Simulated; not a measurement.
Predict the output of the script below (the Python package of the program (0.2.0)).

Script `bas_alloy.py`:
```python
"""Mixing of S and Te on the rocksalt lattice, after relaxing atoms and volume at fixed cell shape."""

from collections import Counter

import dft as az
import numpy as np
from tabulate import tabulate


def rocksalt(a_site, b_site, a):
    return (
        az.Lattice.fcc(a)
        .space_group(225)
        .atom(a_site, [0, 0, 0])
        .atom(b_site, [0.5, 0.5, 0.5])
        .primitive()
    )

A_FIRST, A_LAST = 6.39, 6.82


def ground_state(name, crystal):
    calc = crystal.calculation()
    calc = calc.functional("pbe").basis(510)
    calc = calc.kpoints(spacing=0.3).occupations("fermi_dirac", width=0.02)
    calc = calc.band_table()
    calc = calc.relax(force_tolerance=0.01, max_steps=40, fix_cell=["shape"])
    return calc.run(threads=1, pin="off")


def volume_per_atom(outcome):
    return abs(np.linalg.det(outcome.lattice.cell_ang)) / len(outcome.lattice.sites)


def counts(outcome):
    return Counter(site.symbol for site in outcome.lattice.sites)


def gap_ev(outcome):
    # nan where the run reports no band edges: a metal, overlapping bands, or a gap that is small against the smearing
    edges = outcome.report.get("band_edges_ev")
    return edges[1] - edges[0] if edges else float("nan")

# ordered cells: the first k mixed sites take the second element
phases = {}
for k in range(4 + 1):
    a = A_FIRST + (A_LAST - A_FIRST) * k / 4
    cell = rocksalt("Ba", "S", a).conventional().resolved()
    sites = [site.position for site in cell.sites if site.symbol == "S"]
    for position in sites[:k]:
        cell = cell.substitution("Te", at=position, replaces="S")
    phases[f"S{4 - k}Te{k}"] = cell.resolved()

done = {}
for name, crystal in phases.items():
    done[name] = ground_state(name, crystal)
    print(f"{name}: {done[name].report['energy_sigma0_ev']:.4f} eV, {len(done[name].lattice.sites)} atoms")

# mixing quantities against the straight line between the end members, both on this lattice
x = {name: counts(o)["Te"] / (counts(o)["S"] + counts(o)["Te"]) for name, o in done.items()}
first, last = min(x, key=x.get), max(x, key=x.get)
energy = {name: o.report["energy_sigma0_ev"] / len(o.lattice.sites) for name, o in done.items()}
volume = {name: volume_per_atom(o) for name, o in done.items()}
rows = []
for name in sorted(done, key=x.get):
    line = lambda table: (1 - x[name]) * table[first] + x[name] * table[last]
    rows.append((name, x[name], 1000 * (energy[name] - line(energy)), volume[name], 100 * (volume[name] / line(volume) - 1), gap_ev(done[name])))
print(tabulate(rows, headers=["cell", "x(Te)", "E_mix (meV/atom)", "V (A^3/atom)", "excess V (%)", "gap (eV)"], floatfmt=".4f", tablefmt="psql"))
xs, gaps = np.array([row[1] for row in rows]), np.array([row[5] for row in rows])
bow = xs * (1 - xs)
if np.isfinite(gaps).all():
    print("bowing parameter of these cells", round(float(bow @ ((1 - xs) * gaps[0] + xs * gaps[-1] - gaps) / (bow @ bow)), 2), "eV")
```

`python bas_alloy.py` gives:
```text
S4Te0: -27423.4540 eV, 8 atoms
S3Te1: -33500.1524 eV, 8 atoms
S2Te2: -39577.3121 eV, 8 atoms
S1Te3: -45654.8065 eV, 8 atoms
S0Te4: -51732.5516 eV, 8 atoms
+--------+---------+--------------------+----------------+----------------+------------+
| cell   |   x(Te) |   E_mix (meV/atom) |   V (A^3/atom) |   excess V (%) |   gap (eV) |
|--------+---------+--------------------+----------------+----------------+------------|
| S4Te0  |  0.0000 |             0.0000 |        33.2215 |         0.0000 |     2.2333 |
| S3Te1  |  0.2500 |            71.9998 |        36.2225 |         0.7864 |     1.9927 |
| S2Te2  |  0.5000 |            86.3477 |        39.0204 |         0.9372 |     1.7936 |
| S1Te3  |  0.7500 |            58.8475 |        41.6265 |         0.6045 |     1.7361 |
| S0Te4  |  1.0000 |             0.0000 |        44.0947 |         0.0000 |     1.6554 |
+--------+---------+--------------------+----------------+----------------+------------+
bowing parameter of these cells 0.51 eV
```

Caveats:
- Absolute energies stand on the zero of these potentials, so only differences at equal settings mean something.
- Semilocal gaps usually lie well under measured ones.
- Atoms and volume are relaxed with the cell's shape held, which in cells of lower than cubic symmetry can hide stresses and shift volumes.
- Levels are Kohn-Sham eigenvalues on this mesh, without spin-orbit coupling.
- These are small ordered cells, with both end members on the same lattice, which need not be their own; they aren't random solutions. Differences under 10 to 15 meV an atom lie within the error of mesh and functional.
- The cells are prototypes set up for this calculation and needn't exist.
- Hardware and time: 13 min on 1 thread of Arm Neoverse N1, with other jobs on the host, peak memory 0.81 GiB.
